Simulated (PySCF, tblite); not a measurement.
# C₆H₁₃B₂NS: geometry, infrared bands and NMR shifts

Wanted: the infrared bands and NMR shifts of C₆H₁₃B₂NS (`BN(C)B(CC#C)SCC`), by calculation.

Programs: tblite 0.8.0 and PySCF 2.14.0, with density-fitted response routines of our own. Each step states its level of theory. These are calculated values for one molecule in the gas phase, unless marked as measured. Atoms are numbered from 0 throughout.

## Step 1: The molecule as given

23 atoms, charge 0, multiplicity 1; geometry from: force field or distance geometry start.

Bonds of the start (Å): B0–N1 1.47, N1–C2 1.41, N1–B3 1.48, B3–C4 1.60, C4–C5 1.46, C5–C6 1.21, B3–S7 1.89, S7–C8 1.82, C8–C9 1.52, B0–H10 1.19, B0–H11 1.18, C2–H12 1.14, C2–H13 1.12, C2–H14 1.08, C4–H15 1.10, C4–H16 1.11, C6–H17 1.06, C8–H18 1.11, C8–H19 1.12, C9–H20 1.12, C9–H21 1.10, C9–H22 1.09.

## Step 2: Optimising the geometry with GFN2-xTB

Job settings and geometry (Å):

```
{"job": {"kind": "relax", "xc": "GFN2-xTB", "basis": "xTB"}, "charge": 0, "multiplicity": 1}
B     -1.181900    -1.659000    -1.575200
N     -1.076500    -1.126900    -0.204000
C     -1.484800    -1.917700     0.891800
B     -0.372300     0.153700     0.020800
C     -0.966300     1.443100    -0.711100
C     -1.758000     2.222200     0.236700
C     -2.392600     2.882300     1.028300
S      0.968800     0.534400     1.296800
C      2.575500     0.883300     0.522600
C      3.036400    -0.414400    -0.112200
H     -1.450400    -0.898200    -2.444500
H     -1.350400    -2.801900    -1.833800
H     -2.487500    -2.377800     0.612900
H     -1.739600    -1.318200     1.803700
H     -0.858600    -2.756100     1.167500
H     -0.110600     2.016500    -1.100800
H     -1.618200     1.079700    -1.526900
H     -2.961200     3.441300     1.719600
H      3.340100     1.230100     1.247800
H      2.480600     1.625600    -0.308200
H      3.971900    -0.778800     0.387400
H      2.265100    -1.174900     0.078800
H      3.165700    -0.261100    -1.187900
```

Launch:

```
> OMP_NUM_THREADS=1 python probes_run.py task.json out
```

This one command runs all jobs of the session in turn.

The log of the run:

```text
step      E/eV     max force
  0    -763.24100    2.753
  1    -763.49165    3.074
  2    -763.46493    5.272
  3    -763.66720    0.974
  4    -763.75188    1.041
  5    -763.85546    1.494
  6    -763.92745    0.894
  7    -763.97992    0.545
  8    -764.03102    0.641
  9    -764.08887    0.935
 10    -764.14727    0.727
 11    -764.19650    0.494
 12    -764.22959    0.437
 13    -764.25738    0.483
 14    -764.28863    0.518
 15    -764.31797    0.470
 16    -764.33847    0.387
 17    -764.35167    0.288
 18    -764.36284    0.249
 19    -764.37196    0.268
 20    -764.37882    0.195
 21    -764.38468    0.209
 22    -764.39026    0.190
 23    -764.39539    0.209
 24    -764.39988    0.204
 25    -764.40375    0.155
 26    -764.40755    0.178
 27    -764.41218    0.235
 28    -764.41779    0.207
 29    -764.42388    0.198
 30    -764.43004    0.211
 31    -764.43587    0.210
 32    -764.44108    0.218
 33    -764.44582    0.165
 34    -764.44989    0.159
 35    -764.45322    0.140
 36    -764.45644    0.186
 37    -764.45985    0.167
 38    -764.46343    0.169
 39    -764.46732    0.156
 40    -764.47168    0.154
 41    -764.47686    0.188
 42    -764.48319    0.185
 43    -764.49015    0.187
 44    -764.49645    0.169
 45    -764.50194    0.161
 46    -764.50744    0.146
 47    -764.51364    0.186
 48    -764.52117    0.206
 49    -764.52984    0.250
 50    -764.53902    0.220
 51    -764.54868    0.253
 52    -764.55855    0.356
 53    -764.56876    0.382
 54    -764.58570    0.343
 55    -764.61848    0.303
 56    -764.63617    0.328
 57    -764.65937    0.386
 58    -764.67387    0.590
 59    -764.70325    0.417
 60    -764.72202    0.284
 61    -764.73503    0.395
 62    -764.74528    0.312
 63    -764.75630    0.223
 64    -764.77627    0.236
 65    -764.78247    0.206
 66    -764.79079    0.178
 67    -764.80258    0.245
 68    -764.81018    0.228
 69    -764.81727    0.204
 70    -764.82435    0.215
 71    -764.83217    0.173
 72    -764.83851    0.159
 73    -764.84308    0.154
 74    -764.84695    0.141
 75    -764.84989    0.263
 76    -764.85329    0.186
 77    -764.85659    0.139
 78    -764.86089    0.119
 79    -764.86331    0.125
 80    -764.86757    0.115
 81    -764.87063    0.101
 82    -764.87312    0.102
 83    -764.87518    0.120
 84    -764.87751    0.134
 85    -764.88015    0.131
 86    -764.88344    0.104
 87    -764.88521    0.074
 88    -764.88738    0.076
 89    -764.88858    0.083
 90    -764.88964    0.074
 91    -764.89046    0.106
 92    -764.89130    0.058
 93    -764.89205    0.046
 94    -764.89256    0.048
 95    -764.89309    0.051
 96    -764.89382    0.049
 97    -764.89450    0.055
 98    -764.89516    0.050
 99    -764.89581    0.060
100    -764.89664    0.071
101    -764.89783    0.084
102    -764.89938    0.094
103    -764.90101    0.092
104    -764.90263    0.093
105    -764.90430    0.095
106    -764.90563    0.322
107    -764.90727    0.109
108    -764.90858    0.074
109    -764.90962    0.052
110    -764.91014    0.070
111    -764.91095    0.087
112    -764.91147    0.074
113    -764.91215    0.062
114    -764.91302    0.056
115    -764.91445    0.090
116    -764.91539    0.070
117    -764.91591    0.052
118    -764.91629    0.043
119    -764.91676    0.063
120    -764.91727    0.077
121    -764.91771    0.050
122    -764.91801    0.033
123    -764.91823    0.031
124    -764.91843    0.050
125    -764.91857    0.036
126    -764.91868    0.026
127    -764.91878    0.026
128    -764.91891    0.039
129    -764.91907    0.041
130    -764.91920    0.023
131    -764.91931    0.022
132    -764.91945    0.031
133    -764.91962    0.043
134    -764.91980    0.038
135    -764.91994    0.023
136    -764.92004    0.022
137    -764.92014    0.026
138    -764.92028    0.036
139    -764.92051    0.035
140    -764.92081    0.035
141    -764.92114    0.035
142    -764.92144    0.042
143    -764.92172    0.038
144    -764.92195    0.038
145    -764.92217    0.044
146    -764.92238    0.032
147    -764.92261    0.023
148    -764.92276    0.025
149    -764.92300    0.028
150    -764.92326    0.038
151    -764.92355    0.039
152    -764.92381    0.031
153    -764.92405    0.039
154    -764.92427    0.034
155    -764.92441    0.021
156    -764.92450    0.022
157    -764.92457    0.023
158    -764.92468    0.028
159    -764.92484    0.032
160    -764.92501    0.030
161    -764.92520    0.036
162    -764.92544    0.037
163    -764.92576    0.052
164    -764.92607    0.042
165    -764.92627    0.023
166    -764.92638    0.019
167    -764.92646    0.021
168    -764.92652    0.026
169    -764.92658    0.029
170    -764.92664    0.022
171    -764.92673    0.024
172    -764.92690    0.031
173    -764.92703    0.031
174    -764.92721    0.030
175    -764.92737    0.021
176    -764.92755    0.028
177    -764.92776    0.033
178    -764.92801    0.038
179    -764.92828    0.036
180    -764.92854    0.029
181    -764.92876    0.028
182    -764.92896    0.031
183    -764.92915    0.028
184    -764.92934    0.024
185    -764.92953    0.027
186    -764.92971    0.033
187    -764.92989    0.024
188    -764.93008    0.029
189    -764.93027    0.033
190    -764.93043    0.032
191    -764.93055    0.030
192    -764.93068    0.024
193    -764.93081    0.027
194    -764.93092    0.026
195    -764.93101    0.019
196    -764.93110    0.023
197    -764.93119    0.020
198    -764.93132    0.031
199    -764.93147    0.031
200    -764.93169    0.058
201    -764.93196    0.047
202    -764.93234    0.049
203    -764.93288    0.049
204    -764.93367    0.051
205    -764.93430    0.058
206    -764.93434    0.254
207    -764.93542    0.069
208    -764.93595    0.047
209    -764.93651    0.032
210    -764.93686    0.032
211    -764.93700    0.062
212    -764.93727    0.074
213    -764.93746    0.034
214    -764.93761    0.026
215    -764.93774    0.033
216    -764.93785    0.027
217    -764.93791    0.013
218    -764.93795    0.013
219    -764.93798    0.016
220    -764.93801    0.013
221    -764.93804    0.008
```

Relaxation path: (not every step is listed) (the energy doesn't fall at every step)

```
step  energy from step 0 (eV)  largest force (eV/Å)
   0                   0.0000                2.7535
   1                  -0.2507                3.0736
   2                  -0.2239                5.2720
   3                  -0.4262                0.9745
   4                  -0.5109                1.0406
   5                  -0.6145                1.4945
   6                  -0.6865                0.8943
   7                  -0.7389                0.5454
   8                  -0.7900                0.6409
  28                  -1.1768                0.2068
  48                  -1.2802                0.2063
  68                  -1.5692                0.2276
  88                  -1.6464                0.0765
 108                  -1.6676                0.0744
 128                  -1.6779                0.0387
 148                  -1.6818                0.0252
 168                  -1.6855                0.0262
 188                  -1.6891                0.0292
 208                  -1.6950                0.0470
 216                  -1.6969                0.0266
 217                  -1.6969                0.0132
 218                  -1.6970                0.0134
 219                  -1.6970                0.0162
 220                  -1.6970                0.0128
 221                  -1.6970                0.0083
```

Distances of close pairs at the start and the end, largest changes first:

| bond | before (Å) | after (Å) | change (Å) |
| --- | --- | --- | --- |
| B3–S7 | 1.890 | 1.801 | -0.089 |
| B0–N1 | 1.475 | 1.406 | -0.069 |
| C2–H12 | 1.138 | 1.087 | -0.051 |
| N1–C2 | 1.412 | 1.462 | +0.050 |
| N1–B3 | 1.479 | 1.433 | -0.045 |
| C9–H20 | 1.121 | 1.087 | -0.034 |
| C8–H19 | 1.118 | 1.088 | -0.030 |
| C2–H13 | 1.121 | 1.092 | -0.028 |

The end geometry stands in the next job.

## Step 3: Vibrational analysis with GFN2-xTB

Job settings and geometry (Å):

```
{"job": {"kind": "ir", "xc": "GFN2-xTB", "basis": "xTB"}, "charge": 0, "multiplicity": 1}
B     -2.667858    -1.256717    -0.750853
N     -1.441618    -1.381900    -0.074590
C     -1.246126    -2.535968     0.801653
B     -0.394425    -0.403421    -0.089705
C     -0.374085     0.810819    -1.132782
C     -0.866222     2.024382    -0.508454
C     -1.255537     3.014128     0.041251
S      0.909085    -0.587546     1.139205
C      2.012466     0.866387     0.926416
C      3.141462     0.582680    -0.047970
H     -2.890043    -0.327576    -1.422198
H     -3.477497    -2.094041    -0.625075
H     -2.039457    -3.263017     0.649188
H     -1.247599    -2.222198     1.847875
H     -0.283407    -3.008083     0.598157
H      0.633151     1.010550    -1.510985
H     -1.000895     0.595899    -1.999098
H     -1.608522     3.891019     0.495266
H      2.409899     1.060341     1.922217
H      1.403210     1.713919     0.618952
H      3.758815    -0.233769     0.319221
H      2.756646     0.302482    -1.026520
H      3.763803     1.468614    -0.161093
```

The log of the run:

```text
mode    cm-1     km/mol
  1      37.4      0.18
  2      44.7      0.09
  3      62.1      2.79
  4      96.6      0.45
  5     102.7      0.23
  6     132.7      0.33
  7     172.3      0.82
  8     202.5      0.43
  9     246.4      0.66
 10     261.9      0.50
 11     271.6      0.78
 12     331.2      0.25
 13     338.9      0.88
 14     345.0      0.44
 15     373.2      0.90
 16     406.2      0.36
 17     452.7      3.96
 18     535.5     21.77
 19     583.2     21.20
 20     636.8     19.10
 21     665.2     32.52
 22     682.9      3.95
 23     786.5      4.85
 24     802.3     11.22
 25     849.9    135.14
 26     903.7      9.67
 27     971.7      9.79
 28     978.8    102.47
 29    1015.5     14.87
 30    1021.2     44.95
 31    1037.7     47.08
 32    1077.6      2.04
 33    1105.2     18.31
 34    1108.8      7.53
 35    1126.9     12.15
 36    1201.3     27.76
 37    1222.0     13.78
 38    1225.8     17.05
 39    1255.5     25.26
 40    1263.4    177.49
 41    1358.3    420.89
 42    1406.4      4.37
 43    1421.5      8.90
 44    1449.2      6.90
 45    1470.8      4.66
 46    1477.2     10.51
 47    1485.6     28.77
 48    1486.4      4.40
 49    1500.2      1.60
 50    2289.6     37.73
 51    2623.5    192.83
 52    2668.5    141.11
 53    2947.4     27.82
 54    2968.7     23.50
 55    2989.3     24.25
 56    2993.0     20.12
 57    2999.1      6.10
 58    3007.6      3.43
 59    3022.3     38.97
 60    3029.8     24.43
 61    3036.5     27.54
 62    3044.8     15.34
 63    3398.9      3.52
```

The strongest bands and the atoms that carry them (share of the mass-weighted mode):

```csv
cm⁻¹,km/mol,atoms
850,135.1,"H11 37 %, H10 35 %, B0 27 %"
979,102.5,"B3 38 %, C4 22 %, H16 12 %"
1021,45.0,"C4 18 %, B3 15 %, H18 12 %"
1038,47.1,"H19 22 %, H18 18 %"
1263,177.5,"N1 22 %, B3 22 %, H18 19 %"
1358,420.9,"N1 43 %, B0 31 %"
2624,192.8,H11 87 %
2668,141.1,H10 85 %
```

## Step 4: Nuclear shieldings: PBE0/pcSseg-1

Same as in step 3 but for these lines:

```diff
@@ -1,2 +1,2 @@
-{"job": {"kind": "ir", "xc": "GFN2-xTB", "basis": "xTB"}, "charge": 0, "multiplicity": 1}
+{"job": {"kind": "nmr", "xc": "PBE0", "basis": "pcSseg-1"}, "charge": 0, "multiplicity": 1}
 B     -2.667858    -1.256717    -0.750853
```

Method: GIAO PBE0/pcSseg-1 NMR shielding, non-relativistic, gas phase.

The log of the run:

```text
coarse grid: 19440 points
cycle   1  E = -738.3830908220  dE =  1.078e+00  |g| = 4.607e-01  |ddm| = 4.300e+00
cycle   2  E = -738.3951205537  dE = -1.203e-02  |g| = 4.276e-01  |ddm| = 9.798e-01
cycle   3  E = -738.4396802861  dE = -4.456e-02  |g| = 8.851e-02  |ddm| = 4.171e-01
cycle   4  E = -738.4410125798  dE = -1.332e-03  |g| = 4.351e-02  |ddm| = 8.480e-02
cycle   5  E = -738.4413950420  dE = -3.825e-04  |g| = 1.531e-02  |ddm| = 3.677e-02
cycle   6  E = -738.4414452778  dE = -5.024e-05  |g| = 5.382e-03  |ddm| = 1.410e-02
cycle   7  E = -738.4414518423  dE = -6.564e-06  |g| = 1.256e-03  |ddm| = 4.704e-03
final grid: 182240 points
cycle   8  E = -738.5002088252  dE = -8.910e-05  |g| = 1.115e-02  |ddm| = 6.017e-02
cycle   9  E = -738.5001952173  dE =  1.361e-05  |g| = 1.340e-02  |ddm| = 2.133e-02
cycle  10  E = -738.5002399518  dE = -4.473e-05  |g| = 1.436e-03  |ddm| = 1.243e-02
cycle  11  E = -738.5002404014  dE = -4.495e-07  |g| = 4.338e-04  |ddm| = 1.450e-03
cycle  12  E = -738.5002404306  dE = -2.922e-08  |g| = 2.428e-04  |ddm| = 4.548e-04
cycle  13  E = -738.5002404447  dE = -1.413e-08  |g| = 6.569e-05  |ddm| = 2.159e-04
cycle  14  E = -738.5002404457  dE = -9.759e-10  |g| = 2.041e-05  |ddm| = 6.793e-05
converged SCF energy = -738.5002404457

GIAO shielding tensors (ppm)
atom      isotropic    diamagn.    paramagn.     s11        s22        s33       span
  0 B       53.552     195.743    -142.191     19.820     31.300    109.536     89.716
  1 N       85.268     323.298    -238.030    -77.896     85.366    248.334    326.230
  2 C      141.322     244.753    -103.431    111.206    131.784    180.977     69.771
  3 B       48.971     194.575    -145.604      6.217     43.220     97.476     91.259
  4 C      177.001     252.208     -75.207    164.844    174.718    191.441     26.597
  5 C      100.429     265.521    -165.093      1.303      6.010    293.973    292.670
  6 C      112.375     259.590    -147.214     37.331     44.739    255.056    217.725
  7 S      449.663    1062.262    -612.598    343.809    464.990    540.190    196.381
  8 C      155.630     253.205     -97.574    136.534    155.642    174.715     38.181
  9 C      165.975     247.474     -81.500    147.464    163.724    186.736     39.273
 10 H       26.227      31.502      -5.275     23.670     25.126     29.883      6.213
 11 H       26.358      30.670      -4.313     24.628     26.052     28.392      3.764
 12 H       28.327      28.291       0.036     23.971     27.255     33.755      9.784
 13 H       28.121      29.427      -1.307     23.750     27.754     32.858      9.107
 14 H       28.449      29.523      -1.074     23.509     28.783     33.053      9.544
 15 H       29.442      31.227      -1.784     25.494     28.438     34.395      8.900
 16 H       29.093      29.799      -0.706     25.247     26.786     35.245      9.998
 17 H       30.421      35.485      -5.064     24.809     25.248     41.206     16.397
 18 H       28.991      31.843      -2.852     23.278     27.722     35.973     12.695
 19 H       28.102      33.932      -5.829     22.103     28.045     34.158     12.055
 20 H       30.180      29.186       0.994     25.956     28.191     36.392     10.436
 21 H       30.574      30.845      -0.270     25.980     30.890     34.853      8.874
 22 H       30.219      27.521       2.698     25.484     26.741     38.433     12.949
```

It took 57 s on 1 thread of Arm Neoverse V2, shared host; peak memory 1 GiB.

Shifts follow as δ = σ(reference) − σ, with reference shieldings (ppm) from runs at the same level and on the same kind of geometry: 1H TMS 31.72, 13C TMS 186.9, 15N NH3 267.7, 11B BF3·OEt2 100.1, 33S CS2 504. The references are single molecules in the gas phase, so shifts against H2O, NH3, PH3, H3PO4 or CFCl3 are not on the usual liquid scales and can be off by tens of ppm. Atoms listed in one row are averaged.

```
        atoms                                    environment  σ (ppm)  δ (ppm)  δ scaled to CDCl3
           C5                                  alkyne carbon    100.4     86.5               82.5
           C6                         terminal alkyne carbon    112.4     74.5               70.8
           C2                      methyl carbon bonded to N    141.3     45.6               42.6
           C8                            sp3 CH2 bonded to S    155.6     31.3               24.2
           C9                                  methyl carbon    166.0     21.0               18.5
           C4                propargylic sp3 CH2 bonded to B    177.0      9.9                7.8
     H10, H11                hydrogen on a boron bonded to N    26.29     5.42                  –
H12, H13, H14        hydrogen on a methyl carbon bonded to N    28.30     3.42               3.33
     H18, H19             hydrogen on an sp3 CH2 bonded to S    28.55     3.17               3.09
     H15, H16  hydrogen on a propargylic sp3 CH2 bonded to B    29.27     2.45               2.41
H20, H21, H22                    hydrogen on a methyl carbon    30.32     1.39               1.42
          H17           hydrogen on a terminal alkyne carbon    30.42     1.30               1.33
           B3                        boron bonded to C, N, S     49.0     51.1                  –
           B0                         boron bonded to N, 2 H     53.6     46.5                  –
           N1                      nitrogen bonded to C, 2 B     85.3    182.5                  –
           S7                          sulfur bonded to C, B      450       54                  –
```

The scaled column applies a straight-line fit of computed shieldings to shifts measured in CDCl3, with any fitted terms for Cl, Br or S neighbours (root-mean-square error 0.16 ppm for H, 1.9 ppm for C).

Charges from the same density, by scheme (e):

```csv
atoms,Mulliken,IAO,Hirshfeld,ESP fit
B0,0.15,0.02,0.13,0.14
N1,-0.64,-0.27,-0.15,0.04
C2,-0.09,-0.30,-0.07,-0.39
B3,0.62,0.16,0.16,0.26
C4,-0.33,-0.41,-0.13,-0.57
C5,0.12,-0.01,-0.03,0.21
C6,-0.44,-0.27,-0.13,-0.55
S7,-0.21,0.07,-0.01,-0.38
C8,-0.37,-0.32,-0.06,0.34
C9,-0.27,-0.42,-0.12,-0.40
```

Mayer bond orders: B0–N1 1.24, N1–C2 0.94, N1–B3 1.06, B3–C4 0.91, C4–C5 1.10, C5–C6 2.56, B3–S7 1.17, S7–C8 1.00, C8–C9 1.03.

## Step 5: Summary of results

| quantity | value |
| --- | --- |
| strongest single infrared mode (GFN2-xTB) | 1358 cm⁻¹, 421 km/mol |
| zero-point energy (GFN2-xTB) | 114.4 kcal/mol |
| 13C shifts against TMS (PBE0/pcSseg-1) | 86.5, 74.5, 45.6, 31.3, 21.0, 9.9 ppm |
| 1H shifts against TMS (PBE0/pcSseg-1, means over atoms taken as alike) | 5.42, 3.42, 3.17, 2.45, 1.39, 1.30 ppm |
| 11B shifts against BF3·OEt2 (PBE0/pcSseg-1) | 51.1, 46.5 ppm |
| 15N shifts against NH3 (PBE0/pcSseg-1) | 182.5 ppm |
| 33S shifts against CS2 (PBE0/pcSseg-1) | 54 ppm |

**Reading.** Over 221 steps the energy fell by 1.697 eV; of the close pairs, B3–S7 changed most, 1.890 to 1.801 Å. All 63 modes are real, so the xTB geometry is a minimum. The strongest single mode, at 1358 cm⁻¹, moves mainly N1 and B0. Unscaled tight-binding wavenumbers are off by several per cent, some by more. Its intensities can rank the bands wrongly. At PBE0/pcSseg-1: The widest tensor belongs to N1: span 326 ppm, with a paramagnetic part of -238 ppm.
